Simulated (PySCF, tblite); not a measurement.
# C₃H₁₂BNS: geometry, infrared bands and NMR shifts

Wanted: the infrared bands and NMR shifts of C₃H₁₂BNS (`C[NH2+][BH2-]CSC`), by calculation.

Programs: tblite 0.8.0 and PySCF 2.14.0, with density-fitted response routines of our own. Each step states its level of theory. These are calculated values for one molecule in the gas phase, unless marked as measured. Atoms count from 0, in the outputs and in this text.

## 1. The starting structure

18 atoms, charge 0, multiplicity 1; geometry from: force field or distance geometry start.

Bonds of the start (Å): C0–N1 1.45, N1–B2 1.54, B2–C3 1.58, C3–S4 1.82, S4–C5 1.80, C0–H6 1.12, C0–H7 1.10, C0–H8 1.11, N1–H9 1.03, N1–H10 1.06, B2–H11 1.19, B2–H12 1.22, C3–H13 1.09, C3–H14 1.13, C5–H15 1.11, C5–H16 1.11, C5–H17 1.12.

## 2. Optimising the geometry with GFN2-xTB

The job: settings as JSON, then the geometry in Å.

```
{"job": {"kind": "relax", "xc": "GFN2-xTB", "basis": "xTB"}, "charge": 0, "multiplicity": 1}
C     -2.844300    -0.217100     0.219400
N     -1.528500    -0.407400    -0.358300
B     -0.538500     0.119400     0.694900
C      0.718600     0.840700     0.056700
S      1.723300    -0.320300    -0.922200
C      3.371200    -0.330100    -0.193900
H     -2.715500    -0.273900     1.326200
H     -3.568400    -0.956800    -0.144400
H     -3.167600     0.812600    -0.019400
H     -1.460400     0.081300    -1.263000
H     -1.419100    -1.454700    -0.460400
H     -0.261600    -0.738400     1.469100
H     -1.155500     0.949500     1.332800
H      0.383500     1.695600    -0.530000
H      1.355600     1.172200     0.924900
H      3.638300    -1.367900     0.090800
H      4.134300     0.180500    -0.809000
H      3.325800     0.221100     0.779800
```

Started as:

```sh
$ OMP_NUM_THREADS=1 python probes_run.py task.json out
```

This one command runs all jobs of the session in turn.

Output:

```text
step      E/eV     max force
  0    -541.59753    2.125
  1    -541.82146    1.042
  2    -541.90908    0.614
  3    -541.98180    0.571
  4    -542.03891    0.538
  5    -542.07010    0.356
  6    -542.08841    0.289
  7    -542.10521    0.303
  8    -542.12502    0.402
  9    -542.14675    0.472
 10    -542.16313    0.338
 11    -542.17337    0.279
 12    -542.18398    0.326
 13    -542.19838    0.382
 14    -542.21118    0.334
 15    -542.21882    0.257
 16    -542.22422    0.174
 17    -542.22865    0.158
 18    -542.23251    0.192
 19    -542.23604    0.187
 20    -542.23899    0.138
 21    -542.24250    0.155
 22    -542.24739    0.181
 23    -542.25315    0.208
 24    -542.25855    0.212
 25    -542.26333    0.225
 26    -542.26813    0.224
 27    -542.27408    0.199
 28    -542.28071    0.223
 29    -542.28573    0.184
 30    -542.28904    0.131
 31    -542.29193    0.122
 32    -542.29503    0.144
 33    -542.29790    0.152
 34    -542.29976    0.158
 35    -542.30167    0.113
 36    -542.30324    0.080
 37    -542.30485    0.108
 38    -542.30710    0.143
 39    -542.30986    0.185
 40    -542.31280    0.157
 41    -542.31591    0.128
 42    -542.31954    0.133
 43    -542.32429    0.212
 44    -542.33018    0.259
 45    -542.33554    0.188
 46    -542.33925    0.149
 47    -542.34221    0.121
 48    -542.34490    0.173
 49    -542.34622    0.186
 50    -542.34872    0.148
 51    -542.35015    0.131
 52    -542.35240    0.105
 53    -542.35452    0.156
 54    -542.35924    0.182
 55    -542.36443    0.181
 56    -542.37016    0.168
 57    -542.37528    0.137
 58    -542.37897    0.168
 59    -542.37801    0.248
 60    -542.38431    0.115
 61    -542.38642    0.099
 62    -542.39083    0.150
 63    -542.39238    0.139
 64    -542.39576    0.118
 65    -542.39764    0.112
 66    -542.39959    0.118
 67    -542.40126    0.114
 68    -542.40294    0.124
 69    -542.40448    0.099
 70    -542.40603    0.097
 71    -542.40765    0.097
 72    -542.40923    0.088
 73    -542.41095    0.091
 74    -542.41246    0.097
 75    -542.41395    0.080
 76    -542.41501    0.065
 77    -542.41656    0.072
 78    -542.41815    0.095
 79    -542.41954    0.083
 80    -542.42028    0.057
 81    -542.42069    0.054
 82    -542.42104    0.047
 83    -542.42138    0.038
 84    -542.42158    0.035
 85    -542.42173    0.033
 86    -542.42191    0.037
 87    -542.42210    0.024
 88    -542.42222    0.023
 89    -542.42229    0.017
 90    -542.42233    0.015
 91    -542.42237    0.016
 92    -542.42240    0.014
 93    -542.42243    0.013
 94    -542.42247    0.012
 95    -542.42251    0.014
 96    -542.42253    0.015
 97    -542.42255    0.012
 98    -542.42257    0.011
 99    -542.42261    0.012
100    -542.42266    0.017
101    -542.42274    0.023
102    -542.42283    0.024
103    -542.42295    0.023
104    -542.42315    0.032
105    -542.42347    0.052
106    -542.42395    0.058
107    -542.42452    0.059
108    -542.42510    0.052
109    -542.42568    0.056
110    -542.42632    0.075
111    -542.42695    0.065
112    -542.42685    0.097
113    -542.42762    0.084
114    -542.42801    0.043
115    -542.42821    0.055
116    -542.42904    0.044
117    -542.42950    0.088
118    -542.42994    0.068
119    -542.43035    0.067
120    -542.43116    0.093
121    -542.43181    0.065
122    -542.43291    0.068
123    -542.43379    0.125
124    -542.43403    0.179
125    -542.43555    0.130
126    -542.43693    0.089
127    -542.43905    0.087
128    -542.43955    0.242
129    -542.44327    0.117
130    -542.44518    0.092
131    -542.45149    0.121
132    -542.45598    0.235
133    -542.46270    0.175
134    -542.46834    0.170
135    -542.47619    0.303
136    -542.48334    0.336
137    -542.48926    0.356
138    -542.49796    0.207
139    -542.50323    0.129
140    -542.50515    0.251
141    -542.50690    0.114
142    -542.50816    0.086
143    -542.50932    0.066
144    -542.51083    0.063
145    -542.51199    0.079
146    -542.51330    0.101
147    -542.51464    0.089
148    -542.51648    0.064
149    -542.51744    0.054
150    -542.51855    0.070
151    -542.51935    0.088
152    -542.52024    0.091
153    -542.52105    0.059
154    -542.52187    0.075
155    -542.52247    0.058
156    -542.52308    0.051
157    -542.52361    0.054
158    -542.52414    0.074
159    -542.52464    0.075
160    -542.52528    0.061
161    -542.52588    0.059
162    -542.52638    0.059
163    -542.52672    0.058
164    -542.52709    0.051
165    -542.52741    0.037
166    -542.52764    0.041
167    -542.52780    0.029
168    -542.52797    0.029
169    -542.52819    0.037
170    -542.52851    0.068
171    -542.52884    0.061
172    -542.52907    0.039
173    -542.52918    0.020
174    -542.52928    0.027
175    -542.52939    0.035
176    -542.52953    0.030
177    -542.52967    0.021
178    -542.52982    0.028
179    -542.52996    0.029
180    -542.53009    0.026
181    -542.53019    0.021
182    -542.53026    0.016
183    -542.53030    0.017
184    -542.53034    0.017
185    -542.53038    0.015
186    -542.53042    0.017
187    -542.53047    0.017
188    -542.53053    0.018
189    -542.53058    0.016
190    -542.53064    0.015
191    -542.53070    0.016
192    -542.53076    0.017
193    -542.53081    0.013
194    -542.53084    0.017
195    -542.53087    0.016
196    -542.53090    0.016
197    -542.53093    0.015
198    -542.53097    0.013
199    -542.53100    0.013
200    -542.53104    0.015
201    -542.53107    0.015
202    -542.53111    0.013
203    -542.53114    0.012
204    -542.53118    0.013
205    -542.53121    0.015
206    -542.53125    0.016
207    -542.53129    0.018
208    -542.53135    0.016
209    -542.53141    0.018
210    -542.53148    0.015
211    -542.53154    0.016
212    -542.53159    0.015
213    -542.53162    0.012
214    -542.53164    0.006
```

Step by step: (not every step is listed)

```csv
step,energy from step 0 (eV),largest force (eV/Å)
0,0.0000,2.1245
1,-0.2239,1.0418
2,-0.3116,0.6142
3,-0.3843,0.5707
4,-0.4414,0.5384
5,-0.4726,0.3560
6,-0.4909,0.2886
7,-0.5077,0.3028
8,-0.5275,0.4020
28,-0.6832,0.2229
48,-0.7474,0.1726
68,-0.8054,0.1241
88,-0.8247,0.0227
108,-0.8276,0.0522
128,-0.8420,0.2416
148,-0.9189,0.0636
168,-0.9304,0.0293
188,-0.9330,0.0178
208,-0.9338,0.0164
209,-0.9339,0.0183
210,-0.9339,0.0149
211,-0.9340,0.0158
212,-0.9341,0.0147
213,-0.9341,0.0121
214,-0.9341,0.0062
```

Distances of close pairs at the start and the end, largest changes first:

```csv
bond,before (Å),after (Å),change (Å)
N1–B2,1.538,1.627,+0.089
B2–C3,1.584,1.632,+0.049
C3–H14,1.127,1.090,-0.037
C5–H17,1.120,1.085,-0.035
N1–H10,1.058,1.029,-0.028
C0–H6,1.116,1.088,-0.028
B2–H12,1.215,1.190,-0.025
C5–H15,1.109,1.085,-0.024
```

The end geometry stands in the next job.

## 3. Harmonic vibrations with GFN2-xTB

The job: settings as JSON, then the geometry in Å.

```
{"job": {"kind": "ir", "xc": "GFN2-xTB", "basis": "xTB"}, "charge": 0, "multiplicity": 1}
C     -2.314999    -0.872112     0.332585
N     -1.314232    -0.005895    -0.277636
B     -0.387190     0.872210     0.731352
C      0.839801     1.358517    -0.229105
S      1.559043    -0.020779    -1.214742
C      2.502804    -0.870721     0.079149
H     -1.819310    -1.564440     1.009598
H     -2.872344    -1.439400    -0.415493
H     -3.008299    -0.267203     0.914257
H     -1.752975     0.643238    -0.924620
H     -0.617295    -0.543884    -0.811178
H     -0.040449     0.140668     1.606125
H     -1.030398     1.795256     1.120120
H      0.518470     2.069299    -0.992986
H      1.673096     1.815664     0.303594
H      2.836990    -1.819067    -0.329154
H      3.358168    -0.258278     0.352668
H      1.860361    -1.026754     0.939532
```

Output:

```text
mode    cm-1     km/mol
  1      52.9      2.97
  2     101.0      7.28
  3     121.5      2.31
  4     156.7     29.38
  5     190.5      4.47
  6     221.4     12.35
  7     257.5      2.45
  8     288.0      4.32
  9     397.4      3.08
 10     623.1      1.60
 11     667.5     15.11
 12     693.3     13.03
 13     736.3      6.98
 14     772.5     26.64
 15     856.5      4.12
 16     901.0     31.33
 17     938.2      5.91
 18     949.8      1.93
 19     972.8     17.06
 20    1034.6     30.01
 21    1045.4      7.27
 22    1098.8     38.53
 23    1118.0     51.67
 24    1120.8    116.28
 25    1206.4      7.55
 26    1232.4    207.81
 27    1250.1     66.69
 28    1253.9     27.39
 29    1314.9      4.08
 30    1412.9      1.56
 31    1448.1      3.19
 32    1455.9      1.90
 33    1466.7      7.70
 34    1471.3      4.32
 35    1485.7     16.63
 36    1505.1     37.53
 37    2446.8    210.24
 38    2469.4    211.58
 39    2966.8     48.43
 40    2989.2     50.40
 41    2989.6     23.38
 42    3017.8     15.28
 43    3037.9     24.46
 44    3040.6      6.02
 45    3048.3     11.17
 46    3055.5      9.30
 47    3115.9    169.94
 48    3380.1      5.33
```

The strongest bands and the atoms that carry them (share of the mass-weighted mode):

```csv
cm⁻¹,km/mol,atoms
1118,51.7,"N1 32 %, C0 24 %"
1121,116.3,"H14 32 %, H11 24 %, H13 13 %"
1232,207.8,"H10 45 %, N1 15 %, H8 11 %"
1250,66.7,"H11 43 %, H12 39 %"
2447,210.2,"H11 81 %, H12 10 %"
2469,211.6,"H12 83 %, H11 12 %"
2989,50.4,H7 92 %
3116,169.9,H10 92 %
```

## 4. Nuclear shieldings: PBE0/pcSseg-1

The job, as its differences from that of step 3:

```diff
@@ -1,2 +1,2 @@
-{"job": {"kind": "ir", "xc": "GFN2-xTB", "basis": "xTB"}, "charge": 0, "multiplicity": 1}
+{"job": {"kind": "nmr", "xc": "PBE0", "basis": "pcSseg-1"}, "charge": 0, "multiplicity": 1}
 C     -2.314999    -0.872112     0.332585
```

Method: GIAO PBE0/pcSseg-1 NMR shielding, non-relativistic, gas phase.

Output:

```text
coarse grid: 14472 points
cycle   1  E = -598.8263239408  dE =  3.591e-01  |g| = 4.098e-01  |ddm| = 3.518e+00
cycle   2  E = -598.8341361667  dE = -7.812e-03  |g| = 3.971e-01  |ddm| = 9.680e-01
cycle   3  E = -598.8785021739  dE = -4.437e-02  |g| = 7.003e-02  |ddm| = 4.683e-01
cycle   4  E = -598.8796796319  dE = -1.177e-03  |g| = 2.250e-02  |ddm| = 9.645e-02
cycle   5  E = -598.8797975806  dE = -1.179e-04  |g| = 4.855e-03  |ddm| = 2.373e-02
cycle   6  E = -598.8798027254  dE = -5.145e-06  |g| = 1.827e-03  |ddm| = 6.560e-03
final grid: 132040 points
cycle   7  E = -598.9129296518  dE = -4.455e-05  |g| = 1.090e-02  |ddm| = 3.294e-02
cycle   8  E = -598.9129136118  dE =  1.604e-05  |g| = 1.356e-02  |ddm| = 2.079e-02
cycle   9  E = -598.9129593697  dE = -4.576e-05  |g| = 8.154e-04  |ddm| = 1.227e-02
cycle  10  E = -598.9129595315  dE = -1.618e-07  |g| = 1.952e-04  |ddm| = 9.066e-04
cycle  11  E = -598.9129595389  dE = -7.323e-09  |g| = 6.279e-05  |ddm| = 1.750e-04
cycle  12  E = -598.9129595398  dE = -9.597e-10  |g| = 1.978e-05  |ddm| = 9.077e-05
converged SCF energy = -598.9129595398

GIAO shielding tensors (ppm)
atom      isotropic    diamagn.    paramagn.     s11        s22        s33       span
  0 C      154.248     242.044     -87.796    132.139    142.462    188.143     56.004
  1 N      215.247     320.949    -105.701    198.858    218.511    228.373     29.515
  2 B      122.676     188.665     -65.989    108.879    115.626    143.525     34.646
  3 C      156.405     253.028     -96.624    142.883    147.819    178.512     35.629
  4 S      615.669    1058.631    -442.963    461.013    577.688    808.305    347.291
  5 C      169.033     251.224     -82.191    150.349    167.972    188.779     38.431
  6 H       29.172      28.464       0.708     24.851     27.886     34.779      9.928
  7 H       29.161      26.822       2.339     24.159     26.657     36.666     12.506
  8 H       28.932      27.076       1.856     24.346     26.968     35.482     11.136
  9 H       29.868      32.356      -2.488     22.655     27.823     39.125     16.470
 10 H       25.615      31.772      -6.158     15.218     22.195     39.431     24.213
 11 H       29.968      31.843      -1.875     26.496     30.827     32.582      6.086
 12 H       29.650      31.392      -1.743     26.113     29.471     33.364      7.251
 13 H       30.342      32.656      -2.314     24.466     28.314     38.246     13.780
 14 H       29.833      32.028      -2.195     24.188     28.522     36.788     12.600
 15 H       30.198      29.824       0.375     24.997     27.023     38.574     13.577
 16 H       29.769      29.603       0.166     24.148     27.132     38.027     13.878
 17 H       29.104      31.343      -2.239     22.496     29.678     35.138     12.642
```

It took 38 s on 1 thread of Arm Neoverse N1, shared host; peak memory 0.76 GiB.

The references, computed at this level on geometries of the same kind, shield at (ppm): ¹H TMS 31.72, ¹³C TMS 186.9, ¹⁵N NH3 267.7, ¹¹B BF3·OEt2 100.1, ³³S CS2 504. Their shielding less the atom's gives the shift. The references are single molecules in the gas phase, so shifts against H2O, NH3, PH3, H3PO4 or CFCl3 are not on the usual liquid scales and can be off by tens of ppm. Atoms listed in one row are averaged.

```csv
atoms,environment,σ (ppm),δ (ppm),δ scaled to CDCl3
C0,methyl carbon bonded to N,154.2,32.7,30.0
C3,sp3 CH2 bonded to B and S,156.4,30.5,23.5
C5,methyl carbon bonded to S,169.0,17.9,11.1
"H9, H10",hydrogen on a donor nitrogen of a Lewis adduct,27.74,3.98,–
"H6, H7, H8",hydrogen on a methyl carbon bonded to N,29.09,2.63,2.58
"H15, H16, H17",hydrogen on a methyl carbon bonded to S,29.69,2.03,2.02
"H11, H12","hydrogen on a boron bonded to C, N",29.81,1.91,–
"H13, H14",hydrogen on an sp3 CH2 bonded to B and S,30.09,1.63,1.64
N1,donor nitrogen of a Lewis adduct,215.2,52.5,–
B2,"boron bonded to C, N, 2 H",122.7,-22.6,–
S4,sulfide sulfur,616,-112,–
```

The scaled column applies a straight-line fit of computed shieldings to shifts measured in CDCl3, with any fitted terms for Cl, Br or S neighbours (root-mean-square error 0.16 ppm for H, 1.9 ppm for C).

Charges from the same density, by scheme (e):

```csv
atoms,Mulliken,IAO,Hirshfeld,ESP fit
C0,-0.11,-0.31,-0.04,-0.44
N1,-0.42,-0.29,-0.05,0.11
B2,0.04,-0.23,-0.04,0.18
C3,-0.50,-0.45,-0.15,-0.32
S4,-0.16,0.05,-0.01,-0.28
C5,-0.36,-0.50,-0.12,-0.23
```

Mayer bond orders: C0–N1 0.95, N1–B2 0.61, B2–C3 0.87, C3–S4 0.96, S4–C5 0.98.

## 5. Summary of results

| quantity | value |
| --- | --- |
| strongest single infrared mode (GFN2-xTB) | 2469 cm⁻¹, 212 km/mol |
| zero-point energy (GFN2-xTB) | 96.3 kcal/mol |
| ¹³C shifts against TMS (PBE0/pcSseg-1) | 32.7, 30.5, 17.9 ppm |
| ¹H shifts against TMS (PBE0/pcSseg-1, means over atoms taken as alike) | 3.98, 2.63, 2.03, 1.91, 1.63 ppm |
| ¹⁵N shifts against NH3 (PBE0/pcSseg-1) | 52.5 ppm |
| ¹¹B shifts against BF3·OEt2 (PBE0/pcSseg-1) | -22.6 ppm |
| ³³S shifts against CS2 (PBE0/pcSseg-1) | -112 ppm |

**Reading.** Over 214 steps the energy fell by 0.934 eV; of the close pairs, N1–B2 changed most, 1.538 to 1.627 Å. All 48 modes are real, so the xTB geometry is a minimum. The strongest single mode, at 2469 cm⁻¹, moves mainly H12. GFN2-xTB is a fitted tight-binding method: band positions and strengths are rough. Its intensities can rank the bands wrongly. At PBE0/pcSseg-1: The widest tensor belongs to S4: span 347 ppm, with a paramagnetic part of -443 ppm.
